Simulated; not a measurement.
**Ti3Br: one candidate of a structure search**

Aim: relax a trial structure of Ti3Br and see where it ends.

Method: DFT PBE, scalar-relativistic, plane waves, PAW.

## Step 1: The starting structure

Symmetry: I4/mmm, No. 139, tetragonal system. The conventional cell has a = 5.438 Å, b = 5.438 Å, c = 6.347 Å, α = 90.00°, β = 90.00°, γ = 90.00°. Ti (site symmetry mmm) has 2 Ti at 2.72 Å and 2 Br at 2.72 Å as nearest neighbours. Ti (site symmetry 4/mmm) is surrounded by 4 Ti at 2.72 Å. Br (site symmetry 4/mmm) is surrounded by 4 Ti at 2.72 Å.

As a file:

```cif
data_structure
_symmetry_space_group_name_H-M 'I4/mmm'
_symmetry_Int_Tables_number 139
_cell_length_a 5.4377
_cell_length_b 5.4377
_cell_length_c 6.3469
_cell_angle_alpha 90.000
_cell_angle_beta 90.000
_cell_angle_gamma 90.000
_cell_volume 187.67
loop_
_atom_site_label
_atom_site_type_symbol
_atom_site_symmetry_multiplicity
_atom_site_Wyckoff_symbol
_atom_site_fract_x
_atom_site_fract_y
_atom_site_fract_z
_atom_site_occupancy
Ti1 Ti 4 c 0.00000 0.50000 0.00000 1
Ti2 Ti 2 b 0.00000 0.00000 0.50000 1
Br1 Br 2 a 0.00000 0.00000 0.00000 1
```

The cell is invented: random cell by space group and Wyckoff sites (I4/mmm, No. 139). Its size is a rough estimate.

## Step 2: A first look at the guess

File input.yaml:

```yaml
crystal:
  lattice:
    - [-2.71882918, 2.71882918, 3.17345418]
    - [2.71882918, -2.71882918, 3.17345418]
    - [2.71882918, 2.71882918, -3.17345418]
  atoms:
    - { symbol: Ti, position: [0.5, 0.0, 0.5], spin: 1.0 }
    - { symbol: Ti, position: [0.0, 0.5, 0.5], spin: 1.0 }
    - { symbol: Ti, position: [0.5, 0.5, 0.0], spin: 1.0 }
    - { symbol: Br, position: [0.0, 0.0, 0.0] }
basis:
  ecutwfc: 420
kpoints:
  mp_grid: { grid: [4, 4, 4] }
hamiltonian:
  xc: pbe
scf:
  occupations: { method: gaussian, width: 0.1 }
  lower_state_search: "off"
output:
  forces: true
  stress: true
  eigenvalues: true
  populations: true
magnetization:
  spin_polarized: true
```

Command:

```
dft run input.yaml --threads 1 --pin off --max-ram 2560MiB --backend cpu --events-out ev --progress --plain --runs-dir out
```

The log of the run, cut to the lines that bear on the results:

```text
[...]
SCF converged after 28 iterations
Magnetization: 0.0588 μB (21.5294 up, 21.4706 down)
Absolute magnetization: 0.0590 μB (∫|ρ↑−ρ↓|, with the PAW one-centre terms)
Spin contamination: 0.0001 ħ² per cell (⟨S²⟩ above its minimum at these occupations)
Per-site moments (μB) at R_I (Å): [(0.013310309963101237, 1.1215170367500003), (0.013310309963101376, 1.1215170367500003), (0.016464687860160414, 1.1215170367500003), (0.0008160187395590437, 1.1215170367500003)]
Free energy (F): -10279.330122 eV
[...]
E sigma→0 (E₀):  -10279.311948 eV
Entropy (-TS):   -0.036347 eV (-9.087 meV/atom)
Fermi energy:    9.158161 eV
[...]
--- Forces (eV/Å), atoms counted from 1 ---
  atom   1  Ti     0.00000000     0.00000000     0.00000000
  atom   2  Ti     0.00000000     0.00000000     0.00000000
  atom   3  Ti     0.00000000     0.00000000     0.00000000
  atom   4  Br     0.00000000     0.00000000     0.00000000
[...]
--- Stress (GPa, compression-positive) ---
       -7.391241       0.000000       0.000000
        0.000000      -7.391241       0.000000
       -0.000000      -0.000000     -10.544159
  P = ⅓ Tr σ = -8.4422 GPa (-84.422 kbar)
--- Band table (eV; the first three rows and the last of 26) ---
[...]
--- Löwdin populations: 4 sites ---
  site symbol       q [e]    m [muB]
     0     Ti     11.8161     0.0177
     1     Ti     11.8161     0.0177
     2     Ti     11.8348     0.0220
     3     Br      7.0825     0.0007
  spilling = 0.010477 (of n_electrons = 43.000000)
```

Run time: 4.1 s. Hardware: 1 thread of AMD EPYC 9R45 (Zen 5), shared host; peak memory 0.45 GiB.

Per atom:

```csv
atom,Löwdin electrons
Ti1,11.82
Ti2,11.82
Ti3,11.83
Br4,7.08
```

The Löwdin counts miss 0.45 of the 43 electrons, which the atomic orbitals do not span, so they are no charges.

From the probe: pressure -8.4 GPa, largest force 0.00 eV/Å, gap on this mesh none (metal). A guess like this is first relaxed loosely on the coarse mesh.

## Step 3: A loose first relaxation

Edit input.yaml of step 2 so:

```diff
@@ -26 +26,6 @@
   spin_polarized: true
+relax:
+  adjacent_minimum: "off"
+  f_tol: 0.04
+  max_steps: 70
+  cell: { stress_tol: 0.4 }
```

Command:

```
dft run input.yaml --threads 1 --pin off --max-ram 2560MiB --backend cpu --events-out ev --progress --plain --runs-dir out
```

The log of the run:

```text
Warning: RAYON_NUM_THREADS=1 ignored (pool sized by the plan → 1); use --threads N
Engine: dft, x86_64-unknown-linux-gnu
Pseudopotentials: kind: paw
Pseudopotential: Ti, paw, valence charge 12, recommended cutoff 420 eV (normal), Ti.paw
Pseudopotential: Br, paw, valence charge 7, recommended cutoff 420 eV (normal), Br.paw
Functional definition: PBE
  parameter kappa = 0.804
  parameter beta = 0.06672455060314922
  exchange = pbe_x(kappa = kappa, mu = beta*pi^2/3)
  correlation = pbe_c(beta = beta)
Crystal: 4 atoms, lattice volume = 93.833 Å³
Basis set: ecut = 420 eV, 1811 PW (Γ), exchange–correlation on 72×72×72 points (8 copies of the dense FFT grid, shifted against one another)
Bands: 28, of which v1, the nominal top of the filled ones, is band 22 counted from 1 (21 counted from 0)
Symmetry: 16 space group operations
Space group: I4/mmm (ITA 139), of the structure as read, at distance tolerance 4.5e-5 Å
Magnetic group: BNS 139.531 (UNI 1191), of the structure as read, at distance tolerance 4.5e-5 Å
k-points: 13 of 64
Non-local potential: Ti, projectors of the file, l = 0: 3, l = 1: 2, l = 2: 3, l = 3: 1
Non-local potential: Br, projectors of the file, l = 0: 2, l = 1: 2, l = 2: 2
PAW form: soft (Blöchl's): semilocal exchange-correlation on the pseudo side does not see the compensation charge
PAW one-centre angular grid: Ti, 590 points (default); XC on 64 Gauss nodes
PAW one-centre angular grid: Br, 110 points (default); XC on 64 Gauss nodes
Initial density: superposition of atomic densities (chi_scale 0.1, normalization cell, long waves kept (reshape's long-wave potential 0.00 eV rms))
Starting moments: Σ|m| = 3 μB on 3 of 4 sites
Initial wavefunctions: pseudopotential atomic-orbital guess
Functional: x = pbe(κ = 0.804, μ = 0.2195149727645171), c = pbe(β = 0.06672455060314922)
SCF iter   1: F=—  HF=-10284.288076 eV  |F-HF|=—  |Δ(HF+E_count)|=         —  Δρ=6.92e-2 (↑6.36e-2 ↓6.92e-2)  dr2=3.39e1  dr2_m=3.91e-1  M=2.408 μB ∫|m|=2.417 μB  β_m=0.30  ethr=3.10e-3  ⟨swp⟩=5.1  Hψ=2813  notcnv=0
preconditioner: auto → Kerker (q_TF=auto, 2.396 Å⁻¹)  [metal: Δε(μ)=0.008 eV  Ē_g=3.752 eV  σ=0.100 eV  W_gap=0.04  n_scr=18 (ndim 8)  ℏωp=16.7 eV  f_vac=0.000  D(μ)=7.38/eV (n_scr^D=78)]
spin=Collinear: Kerker preconditioning applied to the charge; magnetization (m = ρ↑ − ρ↓) channel mixes plain (no charge-response kernel on spin).
SCF iter   2: F=—  HF=-10281.619273 eV  |F-HF|=—  |Δ(HF+E_count)|=    2.67e0  Δρ=6.29e-2 (↑6.29e-2 ↓5.24e-2)  dr2=1.86e1  dr2_m=5.61e-1  M=1.672 μB ∫|m|=1.696 μB  β_m=0.30  ethr=3.10e-3  ⟨swp⟩=3.1  Hψ=1646  notcnv=0  defer=25
SCF iter   3: F=—  HF=-10280.353360 eV  |F-HF|=—  |Δ(HF+E_count)|=    1.27e0  Δρ=4.26e-2 (↑4.26e-2 ↓3.03e-2)  dr2=8.92e0  dr2_m=3.25e-1  M=1.641 μB ∫|m|=1.651 μB  β_m=0.30  ethr=3.10e-3  ⟨swp⟩=3.2  Hψ=1673  notcnv=0  defer=25
SCF iter   4: F=—  HF=-10279.489325 eV  |F-HF|=—  |Δ(HF+E_count)|=   8.64e-1  Δρ=2.47e-2 (↑2.47e-2 ↓1.46e-2)  dr2=8.63e-1  dr2_m=2.39e-1  M=1.279 μB ∫|m|=1.294 μB  β_m=0.30  ethr=3.10e-3  ⟨swp⟩=3.3  Hψ=1547  notcnv=0  defer=25
SCF iter   5: F=—  HF=-10279.276147 eV  |F-HF|=—  |Δ(HF+E_count)|=   2.13e-1  Δρ=1.61e-2 (↑1.35e-2 ↓1.61e-2)  dr2=9.02e-2  dr2_m=1.61e-1  M=1.069 μB ∫|m|=1.089 μB  β_m=0.30  ethr=2.01e-3  ⟨swp⟩=2.6  Hψ=1425  notcnv=0  defer=23
SCF iter   6: F=—  HF=-10279.283838 eV  |F-HF|=—  |Δ(HF+E_count)|=   7.69e-3  Δρ=1.12e-2 (↑1.12e-2 ↓1.12e-2)  dr2=3.51e-2  dr2_m=9.74e-2  M=1.007 μB ∫|m|=1.022 μB  β_m=0.30  ethr=2.10e-4  ⟨swp⟩=2.5  Hψ=1257  notcnv=0  defer=23
SCF iter   7: F=—  HF=-10279.296917 eV  |F-HF|=—  |Δ(HF+E_count)|=   1.31e-2  Δρ=8.41e-3 (↑8.26e-3 ↓8.41e-3)  dr2=1.44e-3  dr2_m=5.92e-2  M=0.951 μB ∫|m|=0.963 μB  β_m=0.30  ethr=8.17e-5  ⟨swp⟩=2.0  Hψ=1099  notcnv=0  defer=23
SCF iter   8: F=—  HF=-10279.306826 eV  |F-HF|=—  |Δ(HF+E_count)|=   9.91e-3  Δρ=6.64e-3 (↑6.62e-3 ↓6.64e-3)  dr2=7.86e-4  dr2_m=3.76e-2  M=0.897 μB ∫|m|=0.907 μB  β_m=0.30  ethr=3.34e-6  ⟨swp⟩=2.3  Hψ=1092  notcnv=0  defer=23
SCF iter   9: F=—  HF=-10279.313323 eV  |F-HF|=—  |Δ(HF+E_count)|=   6.50e-3  Δρ=5.37e-3 (↑5.37e-3 ↓5.24e-3)  dr2=1.45e-4  dr2_m=2.42e-2  M=0.851 μB ∫|m|=0.859 μB  β_m=0.30  ethr=1.83e-6  ⟨swp⟩=2.4  Hψ=1146  notcnv=0  defer=23
Mixer restart at iter 9: flushing history
spin-set hold released at iteration 9 (site moments contracting): the magnetisation degrees of freedom join the quasi-Newton model from the next iteration; the mixer history was flushed
SCF iter  10: F=—  HF=-10279.317538 eV  |F-HF|=—  |Δ(HF+E_count)|=   4.21e-3  Δρ=4.39e-3 (↑4.39e-3 ↓4.28e-3)  dr2=1.30e-4  dr2_m=1.61e-2  M=0.807 μB ∫|m|=0.814 μB  β_m=0.52  ethr=3.37e-7  ⟨swp⟩=2.6  Hψ=1298  notcnv=0  defer=23
SCF iter  11: F=—  HF=-10279.328222 eV  |F-HF|=—  |Δ(HF+E_count)|=   1.07e-2  Δρ=2.69e-3 (↑2.69e-3 ↓2.40e-3)  dr2=2.85e-2  dr2_m=2.07e-3  M=0.621 μB ∫|m|=0.625 μB  β_m=0.43  ethr=3.03e-7  ⟨swp⟩=3.0  Hψ=1426  notcnv=0  defer=23
SCF iter  12: F=—  HF=-10279.327876 eV  |F-HF|=—  |Δ(HF+E_count)|=   3.45e-4  Δρ=7.73e-4 (↑7.73e-4 ↓7.42e-4)  dr2=1.29e-4  dr2_m=4.71e-4  M=0.551 μB ∫|m|=0.556 μB  β_m=0.72  ethr=3.03e-7  ⟨swp⟩=3.0  Hψ=1465  notcnv=0  defer=23
SCF iter  13: F=—  HF=-10279.328865 eV  |F-HF|=—  |Δ(HF+E_count)|=   9.89e-4  Δρ=5.05e-4 (↑5.05e-4 ↓4.88e-4)  dr2=3.39e-5  dr2_m=2.06e-4  M=0.483 μB ∫|m|=0.487 μB  β_m=0.86  ethr=3.00e-7  ⟨swp⟩=2.1  Hψ=1293  notcnv=0  defer=23
SCF iter  14: F=—  HF=-10279.329747 eV  |F-HF|=—  |Δ(HF+E_count)|=   8.82e-4  Δρ=2.32e-4 (↑2.32e-4 ↓2.32e-4)  dr2=4.40e-6  dr2_m=4.54e-5  M=0.364 μB ∫|m|=0.366 μB  β_m=0.93  ethr=7.89e-8  ⟨swp⟩=3.0  Hψ=1414  notcnv=0  defer=23
SCF iter  15: F=—  HF=-10279.329956 eV  |F-HF|=—  |Δ(HF+E_count)|=   2.09e-4  Δρ=1.41e-4 (↑1.31e-4 ↓1.41e-4)  dr2=4.85e-6  dr2_m=1.51e-5  M=0.297 μB ∫|m|=0.299 μB  β_m=0.96  ethr=1.02e-8  ⟨swp⟩=3.1  Hψ=1533  notcnv=0  defer=23
SCF iter  16: F=—  HF=-10279.330061 eV  |F-HF|=—  |Δ(HF+E_count)|=   1.05e-4  Δρ=7.39e-5 (↑7.04e-5 ↓7.39e-5)  dr2=1.06e-6  dr2_m=4.19e-6  M=0.239 μB ∫|m|=0.240 μB  β_m=0.98  ethr=1.02e-8  ⟨swp⟩=3.0  Hψ=1441  notcnv=0  defer=23
SCF iter  17: F=—  HF=-10279.330090 eV  |F-HF|=—  |Δ(HF+E_count)|=   2.90e-5  Δρ=4.84e-5 (↑4.84e-5 ↓4.36e-5)  dr2=4.78e-7  dr2_m=1.74e-6  M=0.210 μB ∫|m|=0.210 μB  β_m=0.99  ethr=2.47e-9  ⟨swp⟩=3.0  Hψ=1458  notcnv=0  defer=23
SCF iter  18: F=—  HF=-10279.330107 eV  |F-HF|=—  |Δ(HF+E_count)|=   1.72e-5  Δρ=3.01e-5 (↑3.01e-5 ↓2.78e-5)  dr2=1.84e-7  dr2_m=6.93e-7  M=0.177 μB ∫|m|=0.177 μB  β_m=1.00  ethr=1.11e-9  ⟨swp⟩=3.0  Hψ=1508  notcnv=0  defer=23
SCF iter  19: F=—  HF=-10279.330117 eV  |F-HF|=—  |Δ(HF+E_count)|=   1.04e-5  Δρ=2.01e-5 (↑2.01e-5 ↓1.77e-5)  dr2=1.69e-7  dr2_m=2.64e-7  M=0.134 μB ∫|m|=0.134 μB  β_m=1.00  ethr=2.33e-10  ⟨swp⟩=12.0  Hψ=4113  notcnv=0
SCF iter  20: F=—  HF=-10279.330119 eV  |F-HF|=—  |Δ(HF+E_count)|=   1.85e-6  Δρ=2.79e-5 (↑2.79e-5 ↓1.29e-5)  dr2=1.74e-6  dr2_m=1.70e-7  M=0.120 μB ∫|m|=0.121 μB  β_m=0.23  ethr=3.92e-10  ⟨swp⟩=3.0  Hψ=1417  notcnv=0  recentre
SCF iter  21: F=—  HF=-10279.330119 eV  |F-HF|=—  |Δ(HF+E_count)|=   2.22e-7  Δρ=1.45e-5 (↑1.14e-5 ↓1.45e-5)  dr2=4.40e-8  dr2_m=1.39e-7  M=0.122 μB ∫|m|=0.122 μB  β_m=0.78  ethr=2.33e-10  ⟨swp⟩=3.1  Hψ=2838  notcnv=0
iter 22 did not close the SCF: its close was put off for a magnetic moment that had not settled (scf_convergence_deferred on its scf_iter line)
SCF iter  22: F=-10279.330121 eV  HF=-10279.330121 eV  |F-HF|=2.67e-8  |Δ(HF+E_count)|=   2.30e-6  Δρ=5.45e-6 (↑5.45e-6 ↓4.64e-6)  dr2=6.56e-9  dr2_m=1.90e-8  M=0.088 μB ∫|m|=0.088 μB  β_m=0.89  ethr=1.02e-10  ⟨swp⟩=7.9  Hψ=3492  notcnv=0
iter 23 did not close the SCF: its close was put off for a magnetic moment that had not settled (scf_convergence_deferred on its scf_iter line)
SCF iter  23: F=-10279.330122 eV  HF=-10279.330122 eV  |F-HF|=4.71e-10  |Δ(HF+E_count)|=   2.12e-7  Δρ=1.95e-6 (↑1.77e-6 ↓1.95e-6)  dr2=6.17e-9  dr2_m=1.71e-9  M=0.081 μB ∫|m|=0.081 μB  β_m=0.94  ethr=1.52e-11  ⟨swp⟩=2.3  Hψ=3018  notcnv=0
iter 24 did not close the SCF: its close was put off for a magnetic moment that had not settled (scf_convergence_deferred on its scf_iter line)
SCF iter  24: F=-10279.330122 eV  HF=-10279.330122 eV  |F-HF|=4.26e-10  |Δ(HF+E_count)|=   7.14e-8  Δρ=1.19e-6 (↑1.19e-6 ↓9.19e-7)  dr2=4.66e-10  dr2_m=8.02e-10  M=0.076 μB ∫|m|=0.077 μB  β_m=0.95  ethr=1.43e-11  ⟨swp⟩=1.8  Hψ=2561  notcnv=0
iter 25 did not close the SCF: its close was put off for a magnetic moment that had not settled (scf_convergence_deferred on its scf_iter line)
SCF iter  25: F=-10279.330122 eV  HF=-10279.330122 eV  |F-HF|=8.22e-10  |Δ(HF+E_count)|=   3.19e-8  Δρ=9.78e-7 (↑8.34e-7 ↓9.78e-7)  dr2=1.41e-9  dr2_m=5.09e-10  M=0.074 μB ∫|m|=0.074 μB  β_m=0.95  ethr=1.08e-12  ⟨swp⟩=1.6  Hψ=2903  notcnv=0
iter 26 did not close the SCF: its close was put off for a magnetic moment that had not settled (scf_convergence_deferred on its scf_iter line)
SCF iter  26: F=-10279.330122 eV  HF=-10279.330122 eV  |F-HF|=1.00e-10  |Δ(HF+E_count)|=   3.61e-8  Δρ=5.58e-7 (↑5.49e-7 ↓5.58e-7)  dr2=1.54e-10  dr2_m=2.31e-10  M=0.069 μB ∫|m|=0.069 μB  β_m=0.97  ethr=1.08e-12  ⟨swp⟩=1.2  Hψ=2848  notcnv=0
iter 27 did not close the SCF: its close was put off for a magnetic moment that had not settled (scf_convergence_deferred on its scf_iter line)
SCF iter  27: F=-10279.330122 eV  HF=-10279.330122 eV  |F-HF|=1.82e-12  |Δ(HF+E_count)|=   2.29e-8  Δρ=2.77e-7 (↑2.77e-7 ↓2.62e-7)  dr2=7.35e-11  dr2_m=5.10e-11  M=0.062 μB ∫|m|=0.063 μB  β_m=0.99  ethr=1.00e-12  ⟨swp⟩=1.6  Hψ=3031  notcnv=0
SCF iter  28: F=-10279.330122 eV  HF=-10279.330122 eV  |F-HF|=5.64e-11  |Δ(HF+E_count)|=   1.31e-9  Δρ=1.54e-7 (↑8.73e-8 ↓1.54e-7)  dr2=6.81e-11  dr2_m=4.17e-12  M=0.059 μB ∫|m|=0.059 μB  ethr=1.00e-12  ⟨swp⟩=1.2  Hψ=2812  notcnv=0
SCF 1 converged in 28 iterations: F = -10279.330122 eV  dr2 = 6.81e-11
relax step   1: F+E_penalty+E_count = -10279.33012170 eV  Δ(F+E_penalty+E_count) = +0.000e0 eV  max|allowed force component| = 3.329e-29 eV/Å  Δτ_max = 0.0000 Å  P = -8.442 GPa  Ω = 93.833 Å³  (28 SCF iters, dr2 threshold 1.00e-7 eV, accepted)
[... 30 lines left out ...]
relax step   2: F+E_penalty+E_count = -10279.75544516 eV  Δ(F+E_penalty+E_count) = -4.253e-1 eV  max|allowed force component| = 1.846e-28 eV/Å  Δτ_max = 0.0000 Å  P = -5.216 GPa  Ω = 85.031 Å³  energy of the carried Pulay correction = +6.630e-4 eV  (15 SCF iters, dr2 threshold 4.00e-7 eV, accepted)
[... 21 lines left out ...]
relax step   3: F+E_penalty+E_count = -10279.97000426 eV  Δ(F+E_penalty+E_count) = -2.146e-1 eV  max|allowed force component| = 3.997e-29 eV/Å  Δτ_max = 0.0000 Å  P = -2.060 GPa  Ω = 79.055 Å³  energy of the carried Pulay correction = +1.150e-3 eV  (11 SCF iters, dr2 threshold 4.00e-7 eV, accepted)
[... 23 lines left out ...]
relax step   4: F+E_penalty+E_count = -10280.04315843 eV  Δ(F+E_penalty+E_count) = -7.315e-2 eV  max|allowed force component| = 3.215e-29 eV/Å  Δτ_max = 0.0000 Å  P = +1.049 GPa  Ω = 74.915 Å³  energy of the carried Pulay correction = +1.507e-3 eV  (12 SCF iters, dr2 threshold 4.00e-7 eV, accepted)
[... 22 lines left out ...]
relax step   5: F+E_penalty+E_count = -10280.04877242 eV  Δ(F+E_penalty+E_count) = -5.614e-3 eV  max|allowed force component| = 1.614e-28 eV/Å  Δτ_max = 0.0000 Å  P = -0.094 GPa  Ω = 76.037 Å³  energy of the carried Pulay correction = +1.406e-3 eV  (11 SCF iters, dr2 threshold 4.00e-7 eV, accepted)
[... 13 lines left out ...]
relax step   6: F+E_penalty+E_count = -10280.04658953 eV  Δ(F+E_penalty+E_count) = +2.183e-3 eV  max|allowed force component| = 1.601e-28 eV/Å  Δτ_max = 0.0000 Å  P = -0.078 GPa  Ω = 76.037 Å³  stress off target by 3.92e-1 GPa  SCF on the basis re-selected at this cell (its energy is not comparable with the rows above)  (6 SCF iters)
basis re-selected at this cell: Δ(F+E_penalty+E_count) = +2.183e-3 eV, ΔP = +0.015 GPa vs the last step (what re-selecting the basis moved, of the pressure what is left beyond the Pulay correction that the steps carried, after the strain that the cell walked since its last selection, with what the two solves' SCF thresholds leave and, on support functions, any second-order correction that the steps lacked; it is no measure of the basis error at this ecutwfc). The dense FFT grid was sized anew with the basis: this SCF ran on 32×32×32 points, the steps before it on 36×36×36, so part of this shift can come from that change (see relax.cell in the input reference). This SCF's stress stands 3.92e-1 GPa from its target on what of the cell is left free (relax.cell.stress_tol is 4.00e-1 GPa) and its largest allowed force component is 1.60e-28 eV/Å (relax.f_tol is 4.00e-2 eV/Å): within both
SCF converged after 6 iterations
Magnetization: -0.0000 μB (21.5000 up, 21.5000 down)
Absolute magnetization: 0.0000 μB (∫|ρ↑−ρ↓|, with the PAW one-centre terms)
Spin contamination: 0.0000 ħ² per cell (⟨S²⟩ above its minimum at these occupations)
Per-site moments (μB) at R_I (Å): [(-4.442588882681128e-6, 1.092931108518876), (-4.442588883113623e-6, 1.092931108518876), (5.49834874480646e-6, 1.0929311085188762), (-1.2678663667753336e-7, 1.092931108518876)]
Free energy (F): -10280.046590 eV
Harris-Foulkes:  -10280.046590 eV  (|F-HF|=1.20e-10)
Internal energy: -10280.017392 eV  (E = F + TS)
E sigma→0 (E₀):  -10280.031991 eV
Entropy (-TS):   -0.029197 eV (-7.299 meV/atom)
Fermi energy:    12.046406 eV
--- Per-component energies (eV) ---
  E_band       = -502.672939
  E_kinetic    = 956.905525
  E_local      = -2991.744261  (includes V_loc(G=0)·N_el)
  E_nonlocal   = 102.724506
  E_hartree    = 1214.631806
  E_xc         = -556.200685
  E_vxc        = -468.751868  (∫ρ·V_xc dr)
  E_paw        = -5393.815872  (= ΣΔE_a)
  E_vpaw       = -531.070112  (= ΣTr[D̂ρ^β])
  E_aug_tail   = 0.000347  (compensation charges beyond the density's cutoff)
  E_ewald      = -3612.518758
  E_smearing   = -0.029197  (= −TS)
  E_closure    = -0.000000  (closes the sum)
  Σ components = -10280.046590   (vs F -10280.046590, Δ=0.00e0)
--- Forces (eV/Å), atoms counted from 1 ---
  atom   1  Ti     0.00000000     0.00000000    -0.00000000
  atom   2  Ti     0.00000000    -0.00000000    -0.00000000
  atom   3  Ti     0.00000000    -0.00000000     0.00000000
  atom   4  Br     0.00000000     0.00000000     0.00000000
  max |Σ_I F_I| component: 1.99e-28 eV/Å
--- Stress (GPa, compression-positive) ---
        0.078565       0.000000       0.000000
        0.000000       0.078565      -0.000000
        0.000000      -0.000000      -0.392177
  P = ⅓ Tr σ = -0.0783 GPa (-0.783 kbar)
--- Band table (eV; the first three rows and the last of 26) ---
  k-point 0 ↑: bands = ["-44.7539", "-44.6158", "-44.5538", "-21.2665", "-21.2665", "-21.2209", "-21.1670", "-21.1670", "-21.0638", "-20.5629", "-20.4746", "-20.4746", "-5.8843", "6.3945", "6.3945", "6.4347", "8.1844", "9.6244", "9.6710", "9.6710", "10.8982", "10.9403", "13.2528", "13.3441", "13.7231", "14.0589", "14.0774", "14.0774"]
[... 3 lines left out ...]
--- Relaxed structure (5 steps of the walk, 5 accepted, 1 SCFs on fresh bases) ---
  F+E_penalty+E_count = -10280.04658953 eV   max|allowed force component| = 1.601e-28 eV/Å   (the final SCF, on the basis selected at the relaxed cell)
  cell:  # Å, volume = 76.0368 Å³
    - [-2.64952996004576, 2.64952996004576, 2.707861547539172]
    - [2.64952996004576, -2.64952996004576, 2.707861547539172]
    - [2.64952996004576, 2.64952996004576, -2.707861547539172]
  atoms:
    - { symbol: Ti, position: [0.49999999999999994, -3.695669553140216e-34, 0.49999999999999994] }
    - { symbol: Ti, position: [-6.030387894917488e-35, 0.49999999999999994, 0.49999999999999994] }
    - { symbol: Ti, position: [0.5, 0.5, -5.247677151685562e-35] }
    - { symbol: Br, position: [-7.257545684187057e-35, 2.6147787828502845e-34, 3.1786603332120546e-34] }
--- Löwdin populations: 4 sites ---
  site symbol       q [e]    m [muB]
     0     Ti     11.8751    -0.0000
     1     Ti     11.8751    -0.0000
     2     Ti     11.8832     0.0000
     3     Br      6.9293    -0.0000
  spilling = 0.010170 (of n_electrons = 43.000000)
```

Wall time 13 s (1 thread of AMD EPYC 9R45 (Zen 5), shared host); peak memory 0.47 GiB.

Relaxation path:

```
step  energy from step 1 (eV/cell)  largest force component (eV/Å)  pressure (GPa)  volume (Å³)
   1                        0.0000                          0.0000           -8.44        93.83
   2                       -0.4253                          0.0000           -5.22        85.03
   3                       -0.6399                          0.0000           -2.06        79.06
   4                       -0.7130                          0.0000            1.05        74.92
   5                       -0.7187                          0.0000           -0.09        76.04
   6                       -0.7165                          0.0000           -0.08        76.04
```

Step 1 is the start. Step 6 repeats the geometry before it on a plane-wave basis chosen anew for that cell, so its energy need not be comparable with the rows above.

Lengths and angles in the start's conventional setting:

|  | before | after | change |
| --- | --- | --- | --- |
| a (Å) | 5.438 | 5.299 | -2.5 % |
| b (Å) | 5.438 | 5.299 | -2.5 % |
| c (Å) | 6.347 | 5.416 | -14.7 % |
| volume (Å³/atom) | 23.46 | 19.01 | -19.0 % |
| shortest distance (Å) | 2.719 | 2.650 | -2.5 % |
| space group (0.01 Å) | I4/mmm | I4/mmm | same |

Forces and stress were held to the start's 16 operations: a distortion of lower symmetry was not tested.

Site by site:

```csv
atom,Löwdin electrons
Ti1,11.88
Ti2,11.88
Ti3,11.88
Br4,6.93
```

The Löwdin counts miss 0.44 of the 43 electrons, which the atomic orbitals do not span, so they are no charges.

(Part 1 of 2 ends here.)
